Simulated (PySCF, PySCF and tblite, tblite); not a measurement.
# C₇H₁₀O: telling isomers apart by computed NMR, part 2 of 4

PySCF and tblite. Atoms count from 0.

## 5. The ensemble, isomer A: properties at PBE0/pcSseg-1 in water

The job: settings as JSON, then the geometry in Å.

```
{"job": {"study": "conf", "smiles": "C=C=C/C=C(/C)OC", "search": {"seed": 3793, "n_embed": 90, "ff_keep": 18, "window": 2.5, "nmax": 6, "temps": [250, 298.15, 350], "t_ref": 298.15, "order": 0.002}, "level": {"nmr": {"xc": "PBE0", "basis": "pcSseg-1", "solvent": "water"}}, "kind": "conf"}, "charge": 0, "multiplicity": 1}
C      4.141954     0.033852     0.309872
C      2.877469     0.264068     0.162718
C      1.600440     0.492521     0.014106
C      0.575470    -0.521795     0.126045
C     -0.734696    -0.281217    -0.041334
C     -1.764751    -1.362070     0.086258
O     -1.129198     0.997557    -0.347633
C     -2.497161     1.288079    -0.460003
H      4.628749     0.106618     1.271104
H      4.775330    -0.235331    -0.522370
H      1.255001     1.493907    -0.206834
H      0.897963    -1.525076     0.355856
H     -1.277204    -2.300552     0.330611
H     -2.482846    -1.130109     0.873031
H     -2.314285    -1.490696    -0.846700
H     -2.979099     0.708990    -1.254011
H     -2.550738     2.346434    -0.713246
H     -3.031158     1.121137     0.481294
```

Log:

```text
conformer  sym    E(xTB)   E(DFT)   G(298.15 K)  weight  dipole/D
    1     C1      0.000    0.000    0.000   0.9844    3.764
    2     C1      1.160    2.310    2.457   0.0156    3.735

mean shielding (ppm) by class
class atoms           250 K   298.15 K      350 K
  0 C  0            107.611    107.626    107.646
  1 C  1            -36.113    -36.154    -36.214
  2 C  2             94.904     94.914     94.928
  3 C  3             85.856     85.904     85.974
  4 C  4              22.43     22.397     22.348
  5 C  5             167.68    167.675    167.669
  6 O  6            223.069    222.891    222.634
  7 C  7            131.288    131.296    131.308
  8 H  8,9           26.409      26.41     26.411
  9 H  10            25.173     25.179     25.187
 10 H  11            26.678     26.681     26.686
 11 H  12,13,14      29.453     29.453     29.454
 12 H  15,16,17      27.647     27.647     27.648
```

The search (ETKDG and KDG, MMFF94s, GFN2-xTB) embedded 90 structures, kept 2 distinct ones after the force field and 2 after xTB; 2 were carried on (window 2.5 kcal/mol at the search's own energies). Energies: PBE0/pcSseg-1 in water with D3(BJ).

The conformers at 298 K:

| no. | group | mirror pair | ΔE xTB | ΔE DFT | ΔG | weight (%) | μ (D) | C1–C2–C3–C4 (°) | C5–C4–O6–C7 (°) | A, B, C (GHz) |
| --- | --- | --- | --- | --- | --- | --- | --- | --- | --- | --- |
| 1 | C1 | no | 0.00 | 0.00 | 0.00 | 98.4 | 3.76 | -179 | 4 | 5.47, 0.89, 0.78 |
| 2 | C1 | no | 1.16 | 2.31 | 2.46 | 1.6 | 3.73 | 0 | -4 | 3.21, 1.53, 1.06 |

Energies in kcal/mol. ΔG holds xTB vibrations and rotation, symmetry numbers and mirror pairs.

Weights (%) by temperature:

| no. | 250 K | 298 K | 350 K |
| --- | --- | --- | --- |
| 1 | 99.3 | 98.4 | 97.3 |
| 2 | 0.7 | 1.6 | 2.7 |

Other ways of weighting, at the same temperature:

| scheme | 1 | 2 | mean μ (D) |
| --- | --- | --- | --- |
| DFT free energy | 98 | 2 | 3.76 |
| DFT energy, symmetry counted | 98 | 2 | 3.76 |
| DFT energy alone | 98 | 2 | 3.76 |
| xTB energy, symmetry counted | 88 | 12 | 3.76 |
| xTB free energy | 90 | 10 | 3.76 |
| lowest conformer only | 100 | 0 | 3.76 |
| equal weights | 50 | 50 | 3.75 |

Shifts against references run at the same level (¹⁷O H2O 344.3, ¹H TMS 31.69, ¹³C TMS 187.9 ppm of shielding), by class of atoms, at 298 K:

| atoms | environment | no. 1 | no. 2 | average |
| --- | --- | --- | --- | --- |
| C1 | central carbon of an allene | 224.0 | 229.1 | 224.0 |
| C4 | alkene carbon bearing oxygen | 165.4 | 169.6 | 165.5 |
| C3 | β carbon of an enol-ether or enamine type C=C | 102.1 | 96.1 | 102.0 |
| C2 | terminal carbon of a cumulated C=C=C unit | 93.0 | 91.8 | 93.0 |
| C0 | terminal carbon of a cumulated C=C=C unit | 80.3 | 78.5 | 80.3 |
| C7 | methyl carbon bonded to O | 56.6 | 55.6 | 56.6 |
| C5 | allylic methyl carbon | 20.2 | 20.8 | 20.2 |
| H10 | hydrogen on a terminal carbon of a cumulated C=C=C unit | 6.52 | 5.85 | 6.51 |
| H8, H9 | hydrogen on a terminal carbon of a cumulated C=C=C unit | 5.28 | 5.14 | 5.28 |
| H11 | hydrogen on a β carbon of an enol-ether or enamine type C=C | 5.02 | 4.58 | 5.01 |
| H15, H16, H17 | hydrogen on a methyl carbon bonded to O | 4.04 | 3.99 | 4.04 |
| H12, H13, H14 | hydrogen on an allylic methyl carbon | 2.24 | 2.21 | 2.24 |
| O6 | ether oxygen | 121.1 | 143.0 | 121.4 |

Effective distances for nuclear Overhauser effects, ⟨r⁻⁶⟩^(−1/6) over all pairs of two classes (Å): H11···H12 2.70; H12···H15 2.85; H10···H11 3.06; H8···H10 3.93.

## 6. GFN2-xTB relaxation, isomer B, conformer 1

The job: settings as JSON, then the geometry in Å.

```
{"job": {"xc": "GFN2-xTB", "basis": "xTB", "kind": "relax"}, "charge": 0, "multiplicity": 1}
C      3.711500     0.505200     0.347400
C      2.558500    -0.068400     0.228900
C      1.390600    -0.642800     0.112400
C      0.152500     0.101000     0.011600
C     -1.071000    -0.428400    -0.119100
C     -1.408400    -1.887500    -0.187800
O     -2.227400     0.302100    -0.202000
C     -2.159700     1.702500    -0.130600
H      4.308000     0.773000    -0.512100
H      4.138700     0.737000     1.311800
H      1.347600    -1.723800     0.094500
H      0.276000     1.173400     0.048700
H     -1.885300    -2.202300     0.772800
H     -0.504400    -2.503800    -0.375300
H     -2.148300    -2.041500    -1.009200
H     -3.188500     2.052100    -0.203800
H     -1.729100     2.036700     0.819300
H     -1.575300     2.119800    -0.957500
```

Log:

```text
step      E/eV     max force
  0    -654.62596    0.873
  1    -654.65243    0.453
  2    -654.66191    0.273
  3    -654.66296    0.151
  4    -654.66343    0.203
  5    -654.66365    0.096
  6    -654.66372    0.031
  7    -654.66376    0.016
  8    -654.66380    0.026
  9    -654.66384    0.014
 10    -654.66387    0.014
 11    -654.66390    0.017
 12    -654.66394    0.019
 13    -654.66399    0.017
 14    -654.66404    0.017
 15    -654.66409    0.020
 16    -654.66415    0.024
 17    -654.66423    0.027
 18    -654.66433    0.031
 19    -654.66444    0.038
 20    -654.66454    0.040
 21    -654.66463    0.035
 22    -654.66473    0.024
 23    -654.66486    0.027
 24    -654.66500    0.041
 25    -654.66517    0.051
 26    -654.66542    0.052
 27    -654.66583    0.062
 28    -654.66645    0.080
 29    -654.66728    0.091
 30    -654.66792    0.125
 31    -654.66799    0.142
 32    -654.66997    0.104
 33    -654.67109    0.068
 34    -654.67225    0.186
 35    -654.67393    0.082
 36    -654.67591    0.089
 37    -654.67704    0.253
 38    -654.67862    0.117
 39    -654.67992    0.049
 40    -654.68045    0.085
 41    -654.68091    0.082
 42    -654.68178    0.043
 43    -654.68214    0.046
 44    -654.68267    0.043
 45    -654.68300    0.050
 46    -654.68334    0.039
 47    -654.68363    0.044
 48    -654.68419    0.038
 49    -654.68451    0.031
 50    -654.68472    0.027
 51    -654.68483    0.024
 52    -654.68495    0.025
 53    -654.68513    0.026
 54    -654.68542    0.034
 55    -654.68557    0.031
 56    -654.68571    0.025
 57    -654.68592    0.029
 58    -654.68618    0.032
 59    -654.68640    0.030
 60    -654.68650    0.024
 61    -654.68664    0.021
 62    -654.68683    0.023
 63    -654.68709    0.035
 64    -654.68732    0.035
 65    -654.68750    0.036
 66    -654.68766    0.038
 67    -654.68787    0.035
 68    -654.68812    0.034
 69    -654.68831    0.033
 70    -654.68848    0.030
 71    -654.68865    0.085
 72    -654.68881    0.036
 73    -654.68892    0.026
 74    -654.68899    0.022
 75    -654.68904    0.014
 76    -654.68909    0.012
 77    -654.68915    0.014
 78    -654.68921    0.015
 79    -654.68925    0.014
 80    -654.68929    0.013
 81    -654.68932    0.012
 82    -654.68935    0.009
 83    -654.68938    0.009
 84    -654.68940    0.008
 85    -654.68941    0.007
 86    -654.68942    0.008
 87    -654.68944    0.008
 88    -654.68946    0.009
 89    -654.68947    0.008
 90    -654.68948    0.009
 91    -654.68950    0.009
 92    -654.68952    0.012
 93    -654.68954    0.012
 94    -654.68956    0.012
 95    -654.68958    0.010
 96    -654.68960    0.009
 97    -654.68962    0.009
 98    -654.68963    0.009
 99    -654.68964    0.009
100    -654.68966    0.010
101    -654.68968    0.010
102    -654.68970    0.013
103    -654.68972    0.011
104    -654.68973    0.007
105    -654.68975    0.009
106    -654.68976    0.008
107    -654.68976    0.007
108    -654.68977    0.005
109    -654.68978    0.005
110    -654.68978    0.006
111    -654.68979    0.008
112    -654.68980    0.008
113    -654.68981    0.007
114    -654.68982    0.007
115    -654.68983    0.005
116    -654.68983    0.005
117    -654.68983    0.004
```

Gain 0.064 eV; displacement 0.33 Å root mean square.

**GFN2-xTB relaxation, isomer B, conformer 2**

The job: settings as JSON, then the geometry in Å.

```
{"job": {"xc": "GFN2-xTB", "basis": "xTB", "kind": "relax"}, "charge": 0, "multiplicity": 1}
C      3.285500     0.021600    -0.384600
C      2.262900     0.104400     0.419800
C      1.266700     0.177000     1.247900
C     -0.108100     0.383800     0.796500
C     -0.775500    -0.298700    -0.148900
C     -0.199500    -1.451400    -0.934100
O     -2.079800    -0.045400    -0.541900
C     -2.770500     1.038800     0.070500
H      4.215200    -0.430000    -0.067200
H      3.192200     0.401800    -1.391800
H      1.443000     0.281900     2.307500
H     -0.614700     1.148200     1.377700
H     -0.968100    -2.211600    -1.093300
H      0.627400    -1.953200    -0.409800
H      0.161900    -1.097900    -1.904200
H     -2.910600     0.864900     1.151800
H     -2.265200     1.987300    -0.119400
H     -3.771600     1.084700    -0.388200
```

Log:

```text
step      E/eV     max force
  0    -653.14332    1.506
  1    -653.24882    1.416
  2    -653.48939    1.233
  3    -653.74286    1.740
  4    -653.94365    1.999
  5    -654.07966    1.252
  6    -654.19587    1.043
  7    -654.29416    1.053
  8    -654.38289    0.645
  9    -654.42320    0.605
 10    -654.45016    0.567
 11    -654.47611    0.522
 12    -654.49517    0.335
 13    -654.50816    0.204
 14    -654.51610    0.185
 15    -654.52374    0.278
 16    -654.53270    0.274
 17    -654.54134    0.225
 18    -654.55020    0.201
 19    -654.55916    0.229
 20    -654.56756    0.227
 21    -654.57370    0.177
 22    -654.57787    0.151
 23    -654.58149    0.151
 24    -654.58514    0.188
 25    -654.58886    0.162
 26    -654.59216    0.098
 27    -654.59470    0.101
 28    -654.59659    0.115
 29    -654.59805    0.102
 30    -654.59923    0.080
 31    -654.60031    0.073
 32    -654.60135    0.079
 33    -654.60237    0.084
 34    -654.60320    0.070
 35    -654.60429    0.079
 36    -654.60547    0.078
 37    -654.60672    0.081
 38    -654.60796    0.079
 39    -654.60944    0.106
 40    -654.61131    0.125
 41    -654.61330    0.117
 42    -654.61483    0.086
 43    -654.61578    0.074
 44    -654.61645    0.063
 45    -654.61702    0.056
 46    -654.61745    0.050
 47    -654.61779    0.055
 48    -654.61818    0.062
 49    -654.61874    0.064
 50    -654.61950    0.071
 51    -654.62036    0.059
 52    -654.62120    0.069
 53    -654.62206    0.083
 54    -654.62299    0.080
 55    -654.62392    0.081
 56    -654.62478    0.067
 57    -654.62564    0.074
 58    -654.62658    0.079
 59    -654.62749    0.092
 60    -654.62816    0.070
 61    -654.62854    0.042
 62    -654.62880    0.041
 63    -654.62906    0.046
 64    -654.62938    0.059
 65    -654.62974    0.087
 66    -654.63026    0.084
 67    -654.63109    0.117
 68    -654.63248    0.120
 69    -654.63391    0.117
 70    -654.63608    0.110
 71    -654.63831    0.124
 72    -654.64046    0.160
 73    -654.64233    0.149
 74    -654.64379    0.084
 75    -654.64472    0.084
 76    -654.64560    0.123
 77    -654.64647    0.072
 78    -654.64737    0.079
 79    -654.64833    0.137
 80    -654.64861    0.187
 81    -654.65033    0.130
 82    -654.65147    0.090
 83    -654.65351    0.066
 84    -654.65465    0.086
 85    -654.65584    0.108
 86    -654.65652    0.074
 87    -654.65682    0.044
 88    -654.65702    0.036
 89    -654.65702    0.036
 90    -654.65711    0.030
 91    -654.65732    0.055
 92    -654.65746    0.098
 93    -654.65762    0.037
 94    -654.65776    0.032
 95    -654.65787    0.032
 96    -654.65798    0.034
 97    -654.65809    0.026
 98    -654.65815    0.019
 99    -654.65820    0.018
100    -654.65825    0.021
101    -654.65833    0.028
102    -654.65843    0.030
103    -654.65851    0.028
104    -654.65859    0.026
105    -654.65868    0.025
106    -654.65881    0.036
107    -654.65896    0.035
108    -654.65908    0.023
109    -654.65917    0.027
110    -654.65925    0.024
111    -654.65933    0.024
112    -654.65941    0.026
113    -654.65947    0.023
114    -654.65954    0.021
115    -654.65965    0.033
116    -654.65980    0.039
117    -654.65995    0.038
118    -654.66006    0.029
119    -654.66014    0.019
120    -654.66019    0.017
121    -654.66022    0.013
122    -654.66024    0.012
123    -654.66025    0.011
124    -654.66027    0.009
125    -654.66028    0.009
126    -654.66029    0.008
127    -654.66030    0.009
128    -654.66031    0.009
129    -654.66033    0.009
130    -654.66034    0.010
131    -654.66036    0.009
132    -654.66038    0.012
133    -654.66040    0.013
134    -654.66042    0.011
135    -654.66044    0.014
136    -654.66046    0.014
137    -654.66049    0.014
138    -654.66052    0.014
139    -654.66055    0.016
140    -654.66058    0.013
141    -654.66061    0.013
142    -654.66063    0.010
143    -654.66065    0.009
144    -654.66066    0.009
145    -654.66068    0.011
146    -654.66070    0.012
147    -654.66072    0.012
148    -654.66075    0.013
149    -654.66077    0.010
150    -654.66079    0.010
151    -654.66081    0.009
152    -654.66083    0.009
153    -654.66085    0.010
154    -654.66086    0.010
155    -654.66088    0.011
156    -654.66090    0.011
157    -654.66092    0.010
158    -654.66094    0.013
159    -654.66096    0.015
160    -654.66097    0.030
161    -654.66099    0.012
162    -654.66101    0.009
163    -654.66103    0.009
164    -654.66104    0.009
165    -654.66108    0.011
166    -654.66112    0.012
167    -654.66116    0.014
168    -654.66120    0.016
169    -654.66124    0.016
170    -654.66128    0.018
171    -654.66133    0.017
172    -654.66138    0.016
173    -654.66143    0.021
174    -654.66149    0.020
175    -654.66155    0.018
176    -654.66161    0.014
177    -654.66164    0.010
178    -654.66166    0.009
179    -654.66168    0.013
180    -654.66170    0.012
181    -654.66172    0.008
182    -654.66174    0.007
183    -654.66175    0.009
184    -654.66176    0.010
185    -654.66178    0.010
186    -654.66179    0.009
187    -654.66181    0.010
188    -654.66182    0.009
189    -654.66183    0.007
190    -654.66184    0.006
191    -654.66185    0.004
192    -654.66185    0.003
```

Gain 1.519 eV; displacement 0.67 Å root mean square.

## 7. Shieldings, isomer B, conformer 1: PBE0/pcSseg-1 in water

The job: settings as JSON, then the geometry in Å.

```
{"job": {"xc": "PBE0", "basis": "pcSseg-1", "solvent": "water", "kind": "nmr", "pop": false}, "charge": 0, "multiplicity": 1}
C      3.708195     0.444371     0.419638
C      2.538778    -0.091713     0.285677
C      1.354918    -0.627337     0.148885
C      0.137999     0.147915     0.028506
C     -1.076614    -0.396058    -0.124058
C     -1.347133    -1.872192    -0.188401
O     -2.243874     0.306441    -0.244606
C     -2.196471     1.709575    -0.207175
H      4.324855     0.692155    -0.431552
H      4.130163     0.663165     1.389288
H      1.269025    -1.705152     0.121816
H      0.268936     1.218520     0.067814
H     -1.027304    -2.365737     0.727434
H     -0.825065    -2.326022    -1.028639
H     -2.415609    -2.022936    -0.314861
H     -3.225047     2.045919    -0.329220
H     -1.806365     2.071534     0.749816
H     -1.583381     2.111670    -1.020399
```

Log:

```text
coarse grid: 14888 points
cycle   1  E = -347.3259467140  dE =  1.101e+00  |g| = 5.412e-01  |ddm| = 4.038e+00
cycle   2  E = -347.3088738193  dE =  1.707e-02  |g| = 6.498e-01  |ddm| = 9.690e-01
cycle   3  E = -347.3876682359  dE = -7.879e-02  |g| = 1.034e-01  |ddm| = 5.487e-01
cycle   4  E = -347.3896061541  dE = -1.938e-03  |g| = 2.917e-02  |ddm| = 9.094e-02
cycle   5  E = -347.3897721904  dE = -1.660e-04  |g| = 1.103e-02  |ddm| = 3.259e-02
cycle   6  E = -347.3897985563  dE = -2.637e-05  |g| = 3.293e-03  |ddm| = 1.151e-02
cycle   7  E = -347.3898010334  dE = -2.477e-06  |g| = 7.969e-04  |ddm| = 2.981e-03
final grid: 143384 points
cycle   8  E = -347.4500890600  dE = -4.619e-05  |g| = 1.156e-02  |ddm| = 5.923e-02
cycle   9  E = -347.4500671544  dE =  2.191e-05  |g| = 1.627e-02  |ddm| = 1.897e-02
cycle  10  E = -347.4501156423  dE = -4.849e-05  |g| = 2.080e-03  |ddm| = 1.220e-02
cycle  11  E = -347.4501165516  dE = -9.093e-07  |g| = 2.463e-04  |ddm| = 1.855e-03
cycle  12  E = -347.4501165592  dE = -7.645e-09  |g| = 1.771e-04  |ddm| = 3.666e-04
cycle  13  E = -347.4501165673  dE = -8.056e-09  |g| = 3.030e-05  |ddm| = 1.640e-04
cycle  14  E = -347.4501165675  dE = -1.907e-10  |g| = 1.007e-05  |ddm| = 2.798e-05
converged SCF energy = -347.4501165675

GIAO shielding tensors (ppm)
atom      isotropic    diamagn.    paramagn.     s11        s22        s33       span
  0 C      107.250     262.093    -154.843     19.204    132.194    170.351    151.147
  1 C      -36.195     263.316    -299.511    -67.538    -25.152    -15.895     51.643
  2 C       92.290     260.322    -168.032      9.148    105.831    161.890    152.742
  3 C       91.213     261.278    -170.064     12.035    102.406    159.199    147.164
  4 C       21.957     257.385    -235.428    -73.960     41.962     97.867    171.827
  5 C      167.015     249.638     -82.623    151.906    158.994    190.145     38.238
  6 O      203.488     397.876    -194.388     99.985    239.093    271.386    171.401
  7 C      130.867     247.564    -116.697     99.953    112.945    179.702     79.750
  8 H       26.346      29.334      -2.988     24.290     24.771     29.976      5.686
  9 H       26.348      29.268      -2.920     24.294     24.767     29.982      5.688
 10 H       25.466      31.782      -6.316     22.280     24.934     29.183      6.903
 11 H       26.749      36.520      -9.771     23.263     25.702     31.283      8.020
 12 H       29.377      29.770      -0.393     25.259     28.067     34.805      9.546
 13 H       29.379      29.800      -0.420     25.263     28.071     34.804      9.542
 14 H       29.968      29.126       0.842     25.394     29.494     35.016      9.623
 15 H       27.502      28.077      -0.574     23.326     25.844     33.336     10.011
 16 H       28.022      30.889      -2.867     24.920     25.602     33.543      8.624
 17 H       28.013      30.946      -2.933     24.881     25.666     33.492      8.611
```

Run time: 26 s. Hardware: 1 thread of Arm Neoverse V2, shared host; peak memory 1 GiB.

In short: HOMO -5.90 eV, LUMO -0.25 eV; dipole 0.92 D.

[end of part 2 of 4]
